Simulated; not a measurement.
# Cs2Li: one candidate of a structure search, part 2 of 3

Aim: relax a trial structure of Cs2Li and see where it ends.

DFT PBE, scalar-relativistic, plane waves, PAW. Earlier steps stand in the parts before.

## (4) Final relaxation

The end of the coarse run is made exact in the group found at a tolerance of 0.06 Å and reduced to its primitive cell.

input.yaml reads:

```yaml
crystal:
  lattice:
    - [0.0, 4.8973656427, 4.8973656427]
    - [4.8973656427, 0.0, 4.8973656427]
    - [4.8973656427, 4.8973656427, 0.0]
  atoms:
    - { symbol: Cs, position: [0.25, 0.25, 0.25] }
    - { symbol: Cs, position: [0.75, 0.75, 0.75] }
    - { symbol: Li, position: [0.0, 0.0, 0.0] }
basis:
  ecutwfc: 420
kpoints:
  mp_grid: { grid: [8, 8, 8] }
hamiltonian:
  xc: pbe
scf:
  occupations: { method: gaussian, width: 0.1 }
output:
  forces: true
  stress: true
  eigenvalues: true
relax:
  adjacent_minimum: "off"
  f_tol: 0.01
  max_steps: 80
  cell: { stress_tol: 0.05 }
```

The run is started by

```console
> dft run input.yaml --threads 1 --pin off --max-ram 2048MiB --backend cpu --events-out ev --progress --plain --runs-dir out
```

Output:

```text
Warning: RAYON_NUM_THREADS=1 ignored (pool sized by the plan → 1); use --threads N
[... 9 set-up lines as earlier in the session ...]
Crystal: 3 atoms, lattice volume = 234.919 Å³
Basis set: ecut = 420 eV, 4621 PW (Γ), exchange–correlation on 96×96×96 points (8 copies of the dense FFT grid, shifted against one another)
Bands: 15, of which v1, the nominal top of the filled ones, is band 11 counted from 1 (10 counted from 0)
[... 1 set-up line as earlier in the session ...]
Space group: Fm-3m (ITA 225), of the structure as read, at distance tolerance 6.2e-5 Å
k-points: 29 of 512
[... 8 set-up lines as earlier in the session ...]
SCF iter   1: F=—  HF=-11545.641485 eV  |F-HF|=—  |Δ(HF+E_count)|=         —  Δρ=5.19e-4  dr2=3.96e-4  ethr=1.77e-3  ⟨swp⟩=6.4  Hψ=2586  notcnv=0
preconditioner: auto → Kerker (q_TF=auto, 1.824 Å⁻¹)  [metal: Δε(μ)=0.061 eV  Ē_g=1.836 eV  σ=0.100 eV  W_gap=0.33  n_scr=26 (ndim 8)  ℏωp=4.2 eV  f_vac=0.000  D(μ)=4.49/eV (n_scr^D=26)]
SCF iter   2: F=—  HF=-11545.642961 eV  |F-HF|=—  |Δ(HF+E_count)|=   1.48e-3  Δρ=3.14e-4  dr2=1.79e-4  ethr=1.89e-6  ⟨swp⟩=2.9  Hψ=984  notcnv=0
SCF iter   3: F=—  HF=-11545.643738 eV  |F-HF|=—  |Δ(HF+E_count)|=   7.77e-4  Δρ=6.33e-5  dr2=2.15e-5  ethr=8.53e-7  ⟨swp⟩=2.0  Hψ=660  notcnv=0
SCF iter   4: F=—  HF=-11545.643725 eV  |F-HF|=—  |Δ(HF+E_count)|=   1.35e-5  Δρ=2.14e-5  dr2=4.64e-6  ethr=1.02e-7  ⟨swp⟩=2.0  Hψ=711  notcnv=0
SCF iter   5: F=—  HF=-11545.643726 eV  |F-HF|=—  |Δ(HF+E_count)|=   1.64e-6  Δρ=1.59e-5  dr2=9.29e-7  ethr=2.21e-8  ⟨swp⟩=2.0  Hψ=477  notcnv=0
SCF iter   6: F=—  HF=-11545.643727 eV  |F-HF|=—  |Δ(HF+E_count)|=   3.48e-7  Δρ=8.41e-6  dr2=3.06e-7  ethr=4.43e-9  ⟨swp⟩=1.9  Hψ=465  notcnv=0
SCF iter   7: F=-11545.643727 eV  HF=-11545.643727 eV  |F-HF|=5.71e-9  |Δ(HF+E_count)|=   1.44e-7  Δρ=1.69e-6  dr2=2.26e-8  ethr=4.76e-10  ⟨swp⟩=4.3  Hψ=2079  notcnv=0
SCF 1 converged in 7 iterations: F = -11545.643727 eV  dr2 = 2.26e-8
relax step   1: F+E_penalty+E_count = -11545.64372672 eV  Δ(F+E_penalty+E_count) = +0.000e0 eV  max|allowed force component| = 1.156e-18 eV/Å  Δτ_max = 0.0000 Å  P = +0.321 GPa  Ω = 234.919 Å³  (7 SCF iters, dr2 threshold 1.00e-7 eV, accepted)
Crystal: 3 atoms, lattice volume = 239.058 Å³
Basis set: ecut = 420 eV, 4645 PW (Γ), exchange–correlation on 96×96×96 points (8 copies of the dense FFT grid, shifted against one another)
[... 2 set-up lines as earlier in the session ...]
iter 1 solved again at ethr=5.35e-7 eV; its pass at ethr=3.10e-3 eV (dr2=1.12e-4 eV) is discarded
SCF iter   1: F=—  HF=-11545.651241 eV  |F-HF|=—  |Δ(HF+E_count)|=         —  Δρ=1.12e-4  dr2=1.39e-4  ethr=5.35e-7  ⟨swp⟩=3.1  Hψ=3422  notcnv=0
preconditioner: auto → Kerker (q_TF=auto, 1.819 Å⁻¹)  [metal: Δε(μ)=0.066 eV  Ē_g=1.830 eV  σ=0.100 eV  W_gap=0.36  n_scr=26 (ndim 8)  ℏωp=4.2 eV  f_vac=0.000  D(μ)=4.43/eV (n_scr^D=26)]
SCF iter   2: F=—  HF=-11545.651235 eV  |F-HF|=—  |Δ(HF+E_count)|=   5.19e-6  Δρ=7.77e-5  dr2=7.97e-5  ethr=5.35e-7  ⟨swp⟩=1.0  Hψ=435  notcnv=0
SCF iter   3: F=—  HF=-11545.651217 eV  |F-HF|=—  |Δ(HF+E_count)|=   1.87e-5  Δρ=2.52e-5  dr2=8.73e-6  ethr=3.80e-7  ⟨swp⟩=2.0  Hψ=480  notcnv=0
SCF iter   4: F=-11545.651215 eV  HF=-11545.651215 eV  |F-HF|=4.70e-8  |Δ(HF+E_count)|=   2.25e-6  Δρ=4.81e-6  dr2=1.42e-7  ethr=1.22e-9  ⟨swp⟩=5.0  Hψ=2288  notcnv=0
SCF 2 converged in 4 iterations: F = -11545.651215 eV  dr2 = 1.42e-7
relax step   2: F+E_penalty+E_count = -11545.65121459 eV  Δ(F+E_penalty+E_count) = -7.488e-3 eV  max|allowed force component| = 5.011e-18 eV/Å  Δτ_max = 0.0000 Å  P = +0.260 GPa  Ω = 239.058 Å³  energy of the carried Pulay correction = -6.803e-6 eV  (4 SCF iters, dr2 threshold 2.57e-7 eV, accepted)
Crystal: 3 atoms, lattice volume = 258.753 Å³
Basis set: ecut = 420 eV, 5029 PW (Γ), exchange–correlation on 96×96×96 points (8 copies of the dense FFT grid, shifted against one another)
iter 1 solved again at ethr=1.12e-5 eV; its pass at ethr=3.10e-3 eV (dr2=2.35e-3 eV) is discarded
SCF iter   1: F=—  HF=-11545.668401 eV  |F-HF|=—  |Δ(HF+E_count)|=         —  Δρ=4.60e-4  dr2=2.69e-3  ethr=1.12e-5  ⟨swp⟩=2.6  Hψ=3395  notcnv=0
preconditioner: auto → Kerker (q_TF=auto, 1.795 Å⁻¹)  [metal: Δε(μ)=0.058 eV  Ē_g=1.796 eV  σ=0.100 eV  W_gap=0.32  n_scr=26 (ndim 8)  ℏωp=4.0 eV  f_vac=0.001  D(μ)=4.19/eV (n_scr^D=14)]
SCF iter   2: F=—  HF=-11545.668275 eV  |F-HF|=—  |Δ(HF+E_count)|=   1.26e-4  Δρ=3.18e-4  dr2=1.54e-3  ethr=1.12e-5  ⟨swp⟩=1.0  Hψ=435  notcnv=0
SCF iter   3: F=—  HF=-11545.667933 eV  |F-HF|=—  |Δ(HF+E_count)|=   3.42e-4  Δρ=1.09e-4  dr2=2.04e-4  ethr=7.34e-6  ⟨swp⟩=2.0  Hψ=479  notcnv=0
SCF iter   4: F=—  HF=-11545.667875 eV  |F-HF|=—  |Δ(HF+E_count)|=   5.71e-5  Δρ=2.56e-5  dr2=4.69e-6  ethr=9.69e-7  ⟨swp⟩=2.0  Hψ=742  notcnv=0
SCF iter   5: F=—  HF=-11545.667846 eV  |F-HF|=—  |Δ(HF+E_count)|=   2.97e-5  Δρ=1.38e-5  dr2=2.24e-6  ethr=2.23e-8  ⟨swp⟩=2.0  Hψ=746  notcnv=0
SCF iter   6: F=—  HF=-11545.667847 eV  |F-HF|=—  |Δ(HF+E_count)|=   1.08e-6  Δρ=6.70e-6  dr2=5.65e-7  ethr=1.07e-8  ⟨swp⟩=2.2  Hψ=613  notcnv=0
SCF iter   7: F=-11545.667847 eV  HF=-11545.667847 eV  |F-HF|=2.14e-8  |Δ(HF+E_count)|=   2.35e-7  Δρ=1.88e-6  dr2=2.34e-8  ethr=8.07e-10  ⟨swp⟩=6.4  Hψ=2143  notcnv=0
SCF 3 converged in 7 iterations: F = -11545.667847 eV  dr2 = 2.34e-8
relax step   3: F+E_penalty+E_count = -11545.66784704 eV  Δ(F+E_penalty+E_count) = -1.663e-2 eV  max|allowed force component| = 4.144e-18 eV/Å  Δτ_max = 0.0000 Å  P = +0.023 GPa  Ω = 258.753 Å³  energy of the carried Pulay correction = -3.761e-5 eV  (7 SCF iters, dr2 threshold 1.69e-7 eV, accepted)
Crystal: 3 atoms, lattice volume = 260.874 Å³
iter 1 solved again at ethr=1.77e-7 eV; its pass at ethr=3.10e-3 eV (dr2=3.72e-5 eV) is discarded
SCF iter   1: F=—  HF=-11545.668044 eV  |F-HF|=—  |Δ(HF+E_count)|=         —  Δρ=4.43e-5  dr2=2.50e-5  ethr=1.77e-7  ⟨swp⟩=3.1  Hψ=3323  notcnv=0
preconditioner: auto → Kerker (q_TF=auto, 1.793 Å⁻¹)  [metal: Δε(μ)=0.058 eV  Ē_g=1.800 eV  σ=0.100 eV  W_gap=0.32  n_scr=26 (ndim 8)  ℏωp=4.0 eV  f_vac=0.000  D(μ)=4.21/eV (n_scr^D=14)]
SCF iter   2: F=—  HF=-11545.668049 eV  |F-HF|=—  |Δ(HF+E_count)|=   4.58e-6  Δρ=3.11e-5  dr2=1.49e-5  ethr=1.19e-7  ⟨swp⟩=1.0  Hψ=435  notcnv=0
SCF iter   3: F=—  HF=-11545.668048 eV  |F-HF|=—  |Δ(HF+E_count)|=   1.13e-6  Δρ=1.06e-5  dr2=1.96e-6  ethr=7.09e-8  ⟨swp⟩=2.0  Hψ=479  notcnv=0
SCF iter   4: F=—  HF=-11545.668012 eV  |F-HF|=—  |Δ(HF+E_count)|=   3.59e-5  Δρ=2.47e-6  dr2=5.60e-8  ethr=9.34e-9  ⟨swp⟩=2.0  Hψ=482  notcnv=0
SCF iter   5: F=—  HF=-11545.668012 eV  |F-HF|=—  |Δ(HF+E_count)|=   2.99e-8  Δρ=1.19e-6  dr2=2.01e-8  ethr=2.67e-10  ⟨swp⟩=2.2  Hψ=657  notcnv=0
SCF iter   6: F=—  HF=-11545.668012 eV  |F-HF|=—  |Δ(HF+E_count)|=   7.33e-9  Δρ=6.99e-7  dr2=3.44e-9  ethr=9.59e-11  ⟨swp⟩=2.8  Hψ=686  notcnv=0
SCF iter   7: F=—  HF=-11545.668012 eV  |F-HF|=—  |Δ(HF+E_count)|=   1.31e-9  Δρ=1.63e-7  dr2=1.68e-10  ethr=1.64e-11  ⟨swp⟩=2.9  Hψ=746  notcnv=0
SCF iter   8: F=-11545.668012 eV  HF=-11545.668012 eV  |F-HF|=9.09e-12  |Δ(HF+E_count)|=  1.93e-10  Δρ=5.82e-8  dr2=2.17e-11  ethr=1.00e-12  ⟨swp⟩=6.8  Hψ=1873  notcnv=0
SCF 4 converged in 8 iterations: F = -11545.668012 eV  dr2 = 2.17e-11
relax step   4: F+E_penalty+E_count = -11545.66801187 eV  Δ(F+E_penalty+E_count) = -1.648e-4 eV  max|allowed force component| = 4.433e-18 eV/Å  Δτ_max = 0.0000 Å  P = +0.002 GPa  Ω = 260.874 Å³  energy of the carried Pulay correction = -4.079e-5 eV  (8 SCF iters, accepted)
[... 1 set-up line as earlier in the session ...]
iter 1 solved again at ethr=3.50e-8 eV; its pass at ethr=3.10e-3 eV (dr2=7.35e-6 eV) is discarded
SCF iter   1: F=—  HF=-11545.667480 eV  |F-HF|=—  |Δ(HF+E_count)|=         —  Δρ=7.31e-5  dr2=4.44e-7  ethr=3.50e-8  ⟨swp⟩=4.5  Hψ=4239  notcnv=0
preconditioner: auto → Kerker (q_TF=auto, 1.793 Å⁻¹)  [metal: Δε(μ)=0.059 eV  Ē_g=1.800 eV  σ=0.100 eV  W_gap=0.32  n_scr=26 (ndim 8)  ℏωp=4.0 eV  f_vac=0.000  D(μ)=4.22/eV (n_scr^D=14)]
SCF iter   2: F=—  HF=-11545.667925 eV  |F-HF|=—  |Δ(HF+E_count)|=   4.44e-4  Δρ=3.68e-5  dr2=1.02e-7  ethr=2.11e-9  ⟨swp⟩=2.1  Hψ=753  notcnv=0
SCF iter   3: F=—  HF=-11545.668078 eV  |F-HF|=—  |Δ(HF+E_count)|=   1.53e-4  Δρ=4.31e-6  dr2=5.50e-9  ethr=4.85e-10  ⟨swp⟩=2.7  Hψ=771  notcnv=0
SCF iter   4: F=—  HF=-11545.668079 eV  |F-HF|=—  |Δ(HF+E_count)|=   1.90e-6  Δρ=1.13e-6  dr2=3.59e-9  ethr=2.62e-11  ⟨swp⟩=2.0  Hψ=750  notcnv=0
SCF iter   5: F=—  HF=-11545.668080 eV  |F-HF|=—  |Δ(HF+E_count)|=   1.02e-7  Δρ=3.61e-7  dr2=1.06e-9  ethr=1.71e-11  ⟨swp⟩=2.0  Hψ=740  notcnv=0
SCF iter   6: F=—  HF=-11545.668080 eV  |F-HF|=—  |Δ(HF+E_count)|=  1.35e-10  Δρ=8.88e-8  dr2=1.40e-10  ethr=5.05e-12  ⟨swp⟩=2.0  Hψ=743  notcnv=0
SCF iter   7: F=—  HF=-11545.668080 eV  |F-HF|=—  |Δ(HF+E_count)|=  2.91e-11  Δρ=6.76e-8  dr2=8.64e-11  ethr=1.00e-12  ⟨swp⟩=6.3  Hψ=1713  notcnv=0
SCF iter   8: F=—  HF=-11545.668080 eV  |F-HF|=—  |Δ(HF+E_count)|=  3.64e-12  Δρ=4.64e-8  dr2=3.81e-11  ethr=1.00e-12  ⟨swp⟩=1.0  Hψ=435  notcnv=0
SCF iter   9: F=-11545.668080 eV  HF=-11545.668080 eV  |F-HF|=3.64e-12  |Δ(HF+E_count)|=  5.46e-12  Δρ=3.58e-8  dr2=2.57e-11  ethr=1.00e-12  ⟨swp⟩=5.2  Hψ=1502  notcnv=0
SCF 5 converged in 9 iterations: F = -11545.668080 eV  dr2 = 2.57e-11
relax step   5: F+E_penalty+E_count = -11545.66807956 eV  Δ(F+E_penalty+E_count) = -6.769e-5 eV  max|allowed force component| = 4.048e-18 eV/Å  Δτ_max = 0.0000 Å  P = +0.003 GPa  Ω = 260.874 Å³  stress off target by 2.83e-3 GPa  SCF on the basis re-selected at this cell (its energy is not comparable with the rows above)  (9 SCF iters)
basis re-selected at this cell: Δ(F+E_penalty+E_count) = -6.769e-5 eV, ΔP = +0.001 GPa vs the last step (what re-selecting the basis moved, of the pressure what is left beyond the Pulay correction that the steps carried, after the strain that the cell walked since its last selection, with what the two solves' SCF thresholds leave and, on support functions, any second-order correction that the steps lacked; it is no measure of the basis error at this ecutwfc). This SCF's stress stands 2.83e-3 GPa from its target on what of the cell is left free (relax.cell.stress_tol is 5.00e-2 GPa) and its largest allowed force component is 4.05e-18 eV/Å (relax.f_tol is 1.00e-2 eV/Å): within both
SCF converged after 9 iterations
Free energy (F): -11545.668080 eV
Harris-Foulkes:  -11545.668080 eV  (|F-HF|=3.64e-12)
Internal energy: -11545.646996 eV  (E = F + TS)
E sigma→0 (E₀):  -11545.657538 eV
Entropy (-TS):   -0.021084 eV (-7.028 meV/atom)
Fermi energy:    1.823186 eV
--- Per-component energies (eV) ---
  E_band       = -279.142286
  E_kinetic    = 302.107180
  E_local      = -950.745566  (includes V_loc(G=0)·N_el)
  E_nonlocal   = 27.089193
  E_hartree    = 328.921284
  E_xc         = -355.260597
  E_vxc        = -261.326069  (∫ρ·V_xc dr)
  E_paw        = -10154.448297  (= ΣΔE_a)
  E_vpaw       = -54.109649  (= ΣTr[D̂ρ^β])
  E_aug_tail   = 0.000012  (compensation charges beyond the density's cutoff)
  E_ewald      = -743.310205
  E_smearing   = -0.021084  (= −TS)
  E_closure    = 0.000000  (closes the sum)
  Σ components = -11545.668080   (vs F -11545.668080, Δ=0.00e0)
--- Forces (eV/Å), atoms counted from 1 ---
  atom   1  Cs    -0.00000000    -0.00000000    -0.00000000
  atom   2  Cs     0.00000000     0.00000000     0.00000000
  atom   3  Li     0.00000000    -0.00000000    -0.00000000
  max |Σ_I F_I| component: 8.67e-19 eV/Å
--- Stress (GPa, compression-positive) ---
        0.002830       0.000000      -0.000000
        0.000000       0.002830       0.000000
       -0.000000       0.000000       0.002830
  P = ⅓ Tr σ = 0.0028 GPa (0.028 kbar)
--- Band table (eV; the first three rows and the last of 29) ---
  k-point 0: bands = ["-45.9640", "-21.8076", "-21.7909", "-8.6692", "-8.6692", "-8.6692", "-8.5580", "-8.5580", "-8.5580", "-0.0089", "2.5102", "2.5102", "2.5102", "3.3990", "3.3990"]
  k-point 1: bands = ["-45.9640", "-21.8070", "-21.7915", "-8.6661", "-8.6653", "-8.6653", "-8.5635", "-8.5625", "-8.5625", "0.0751", "2.3912", "2.5550", "2.5550", "3.4275", "3.4275"]
  k-point 2: bands = ["-45.9640", "-21.8052", "-21.7933", "-8.6569", "-8.6540", "-8.6540", "-8.5787", "-8.5754", "-8.5754", "0.3160", "2.1220", "2.6723", "2.6723", "3.5144", "3.5144"]
  k-point 28: bands = ["-45.9640", "-21.7992", "-21.7992", "-8.6994", "-8.6978", "-8.6175", "-8.6175", "-8.5382", "-8.5376", "1.2948", "1.9406", "1.9406", "2.4521", "3.2254", "3.9833"]
--- Relaxed structure (4 steps of the walk, 4 accepted, 1 SCFs on fresh bases) ---
  F+E_penalty+E_count = -11545.66807956 eV   max|allowed force component| = 4.048e-18 eV/Å   (the final SCF, on the basis selected at the relaxed cell)
  cell:  # Å, volume = 260.8740 Å³
    - [-3.0492617009359543e-34, 5.071467042176959, 5.071467042176959]
    - [5.071467042176959, -7.865980575782567e-34, 5.071467042176959]
    - [5.071467042176959, 5.071467042176959, -5.5014094917669566e-34]
  atoms:
    - { symbol: Cs, position: [0.25, 0.25, 0.25] }
    - { symbol: Cs, position: [0.7500000000000001, 0.7500000000000001, 0.7500000000000001] }
    - { symbol: Li, position: [4.0623041624235097e-36, -5.793050557674534e-35, -5.120551465239663e-37] }
```

It took 27 s on 1 thread of Arm Neoverse V2, shared host; peak memory 0.5 GiB.

The steps of the relaxation:

```csv
step,energy from step 1 (eV/cell),largest force component (eV/Å),pressure (GPa),volume (Å³)
1,0.0000,0.0000,0.32,234.92
2,-0.0075,0.0000,0.26,239.06
3,-0.0241,0.0000,0.02,258.75
4,-0.0243,0.0000,0.00,260.87
5,-0.0244,0.0000,0.00,260.87
```

Step 1 is the start. Step 5 repeats the geometry before it on a plane-wave basis chosen anew for that cell, so its energy need not be comparable with the rows above.

Lengths and angles in the start's conventional setting:

|  | before | after | change |
| --- | --- | --- | --- |
| a (Å) | 9.795 | 10.143 | +3.6 % |
| b (Å) | 9.795 | 10.143 | +3.6 % |
| c (Å) | 9.795 | 10.143 | +3.6 % |
| volume (Å³/atom) | 78.31 | 86.96 | +11.0 % |
| shortest distance (Å) | 4.241 | 4.392 | +3.6 % |
| space group (0.01 Å) | Fm-3m | Fm-3m | same |

The run keeps the 48 symmetry operations of the start, so it could not have lowered the symmetry.

## (5) Variant: ecutrho_ratio 8, dr2_threshold 1.0e-05, accuracy medium

Changes to input.yaml since step 4:

```diff
@@ -11,2 +11,3 @@
   ecutwfc: 420
+  ecutrho_ratio: 8
 kpoints:
@@ -17,6 +18,7 @@
   occupations: { method: gaussian, width: 0.1 }
+  convergence: { dr2_threshold: 1.0e-05 }
 output:
   forces: true
+  eigenvalues: true
   stress: true
-  eigenvalues: true
 relax:
@@ -26 +28,2 @@
   cell: { stress_tol: 0.05 }
+accuracy: medium
```

The run is started by

```console
> dft run input.yaml --threads 1 --pin off --max-ram 2048MiB --backend cpu --events-out ev --progress --plain --runs-dir out
```

Output (excerpt; [...] marks lines left out):

```text
Warning: scf.convergence.dr2_threshold = 1e-5 eV is looser than this run's default, which is 1e-7 eV or tighter. The error in the forces grows as the threshold's square root, so leave the key out unless less accurate forces are enough
Warning: relax.cell: scf.convergence.dr2_threshold = 1e-5 eV is looser than the 3e-10 eV advised for a relaxation that steers and ends on the stress (1e-10 eV for each atom of the cell: 3). What an SCF threshold leaves in a stress goes as its square root, and in the free energy as the [...]
Warning: RAYON_NUM_THREADS=1 ignored (pool sized by the plan → 1); use --threads N
[...]
[... 1 set-up line as earlier in the session ...]
[...]
--- Relaxed structure (4 steps of the walk, 4 accepted, 1 SCFs on fresh bases) ---
  F+E_penalty+E_count = -11545.66807887 eV   max|allowed force component| = 9.830e-18 eV/Å   (the final SCF, on the basis selected at the relaxed cell)
  cell:  # Å, volume = 260.8898 Å³
    - [2.91690145086269e-33, 5.071569475384874, 5.071569475384874]
    - [5.071569475384874, 1.0445512667435958e-33, 5.071569475384874]
    - [5.071569475384874, 5.071569475384874, 2.1780725060928296e-33]
  atoms:
    - { symbol: Cs, position: [0.24999999999999997, 0.24999999999999997, 0.24999999999999997] }
    - { symbol: Cs, position: [0.7500000000000001, 0.7500000000000001, 0.7500000000000001] }
    - { symbol: Li, position: [-1.9458095567910924e-34, 1.7027540472410473e-34, 9.62663675465067e-35] }
```

Run time: 26 s. Hardware: 1 thread of Arm Neoverse V2, shared host; peak memory 0.71 GiB.

```
    run     ending  energy change  pressure (GPa)  gap (eV)  force (eV/Å)  cycles  time
 step 4  converged              0             0.0      0.00          0.00       -  27 s
variant  converged   0.0 meV/atom             0.0      0.00          0.00       -  26 s
```

Changing the numerical grids, convergence setting and accuracy level hardly moves the energy: 0.0 meV/atom.

## (6) Relaxation repeated from the relaxed cell

Changes to input.yaml since step 4:

```diff
@@ -2,5 +2,5 @@
   lattice:
-    - [0.0, 4.8973656427, 4.8973656427]
-    - [4.8973656427, 0.0, 4.8973656427]
-    - [4.8973656427, 4.8973656427, 0.0]
+    - [0.0, 5.0714670422, 5.0714670422]
+    - [5.0714670422, 0.0, 5.0714670422]
+    - [5.0714670422, 5.0714670422, 0.0]
   atoms:
@@ -21,2 +21,6 @@
   eigenvalues: true
+  write_density: true
+  write_potential: true
+  elf: true
+  volumetric_format: npy
 relax:
```

The run is started by

```console
> dft run input.yaml --threads 1 --pin off --max-ram 2048MiB --backend cpu --events-out ev --progress --plain --runs-dir out
```

Output (excerpt; [...] marks lines left out):

```text
Warning: RAYON_NUM_THREADS=1 ignored (pool sized by the plan → 1); use --threads N
[...]
[... 4 set-up lines as earlier in the session ...]
[...]
Crystal: 3 atoms, lattice volume = 260.874 Å³
[...]
--- Relaxed structure (1 steps of the walk, 1 accepted, 1 SCFs on fresh bases) ---
  F+E_penalty+E_count = -11545.66807956 eV   max|allowed force component| = 1.156e-18 eV/Å   (the final SCF, on the basis selected at the relaxed cell)
  cell:  # Å, volume = 260.8740 Å³
    - [0.0, 5.0714670422, 5.0714670422]
    - [5.0714670422, 0.0, 5.0714670422]
    - [5.0714670422, 5.0714670422, 0.0]
  atoms:
    - { symbol: Cs, position: [0.25, 0.25, 0.25] }
    - { symbol: Cs, position: [0.7500000000000001, 0.7500000000000001, 0.7500000000000001] }
    - { symbol: Li, position: [0.0, 0.0, 0.0] }
```

It took 12 s on 1 thread of Arm Neoverse V2, shared host; peak memory 0.49 GiB.

Relaxation path:

| step | energy from step 1 (eV/cell) | largest force component (eV/Å) | pressure (GPa) | volume (Å³) |
| --- | --- | --- | --- | --- |
| 1 | 0.0000 | 0.0000 | 0.00 | 260.87 |
| 2 | 0.0000 | 0.0000 | 0.00 | 260.87 |

Step 1 is the start. Step 2 repeats the geometry before it on a plane-wave basis chosen anew for that cell, so its energy need not be comparable with the rows above.

Lengths and angles in the start's conventional setting:

|  | before | after | change |
| --- | --- | --- | --- |
| a (Å) | 10.143 | 10.143 | 0.0 % |
| b (Å) | 10.143 | 10.143 | 0.0 % |
| c (Å) | 10.143 | 10.143 | 0.0 % |
| volume (Å³/atom) | 86.96 | 86.96 | 0.0 % |
| shortest distance (Å) | 4.392 | 4.392 | 0.0 % |
| space group (0.01 Å) | Fm-3m | Fm-3m | same |

Forces and stress were held to the start's 48 operations: a distortion of lower symmetry was not tested.

The maps below are laid out on this run's own conventional cell (a, b, c = 10.143, 10.143, 10.143 Å).

Density in a lattice plane of the grid's cell (edges 10.14 and 10.14 Å, at 0.250 of the third edge), which holds Cs.

Values in e/Å³, 12 rows by 12 columns:
```
0.01 0.01 0.03 0.06 0.03 0.01 0.01 0.01 0.03 0.06 0.03 0.01
0.01 0.03 0.39 0.97 0.39 0.03 0.01 0.03 0.39 0.97 0.39 0.03
0.01 0.06 0.97 0.10 0.97 0.06 0.01 0.06 0.97 0.10 0.97 0.06
0.01 0.03 0.39 0.97 0.39 0.03 0.01 0.03 0.39 0.97 0.39 0.03
0.01 0.01 0.03 0.06 0.03 0.01 0.01 0.01 0.03 0.06 0.03 0.01
0.01 0.01 0.01 0.01 0.01 0.01 0.01 0.01 0.01 0.01 0.01 0.01
0.01 0.01 0.03 0.06 0.03 0.01 0.01 0.01 0.03 0.06 0.03 0.01
0.01 0.03 0.39 0.97 0.39 0.03 0.01 0.03 0.39 0.97 0.39 0.03
0.01 0.06 0.97 0.10 0.97 0.06 0.01 0.06 0.97 0.10 0.97 0.06
0.01 0.03 0.39 0.97 0.39 0.03 0.01 0.03 0.39 0.97 0.39 0.03
0.01 0.01 0.03 0.06 0.03 0.01 0.01 0.01 0.03 0.06 0.03 0.01
0.01 0.01 0.01 0.01 0.01 0.01 0.01 0.01 0.01 0.01 0.01 0.01
```
Columns run along the first of these edges and rows up along the second, over one cell in 12 and 12 even steps from the bottom left corner. Atoms in the plane (fractional): Cs at (0.25, 0.25), Cs at (0.75, 0.75), Cs at (0.25, 0.75), Cs at (0.75, 0.25).

ELF in the same plane.

Values, 12 rows by 12 columns:
```
0.39 0.09 0.08 0.24 0.08 0.09 0.39 0.09 0.08 0.24 0.08 0.09
0.10 0.08 0.82 0.87 0.82 0.08 0.10 0.08 0.82 0.87 0.82 0.08
0.04 0.24 0.87 0.00 0.87 0.24 0.04 0.24 0.87 0.00 0.87 0.24
0.10 0.08 0.82 0.87 0.82 0.08 0.10 0.08 0.82 0.87 0.82 0.08
0.39 0.09 0.08 0.24 0.08 0.09 0.39 0.09 0.08 0.24 0.08 0.09
0.58 0.39 0.10 0.04 0.10 0.39 0.58 0.39 0.10 0.04 0.10 0.39
0.39 0.09 0.08 0.24 0.08 0.09 0.39 0.09 0.08 0.24 0.08 0.09
0.10 0.08 0.82 0.87 0.82 0.08 0.10 0.08 0.82 0.87 0.82 0.08
0.04 0.24 0.87 0.00 0.87 0.24 0.04 0.24 0.87 0.00 0.87 0.24
0.10 0.08 0.82 0.87 0.82 0.08 0.10 0.08 0.82 0.87 0.82 0.08
0.39 0.09 0.08 0.24 0.08 0.09 0.39 0.09 0.08 0.24 0.08 0.09
0.58 0.39 0.10 0.04 0.10 0.39 0.58 0.39 0.10 0.04 0.10 0.39
```
Columns run along the first of these edges and rows up along the second, over one cell in 12 and 12 even steps from the bottom left corner. Atoms in the plane (fractional): Cs at (0.25, 0.25), Cs at (0.75, 0.75), Cs at (0.25, 0.75), Cs at (0.75, 0.25).

Both are smooth fields of the valence electrons: close to the nuclei they are not physical.

The highest ELF values outside the cores: 0.86 beside Li, off the lines to its neighbours, 1.6 Å from Li.

(Continued in part 3 of 3.)
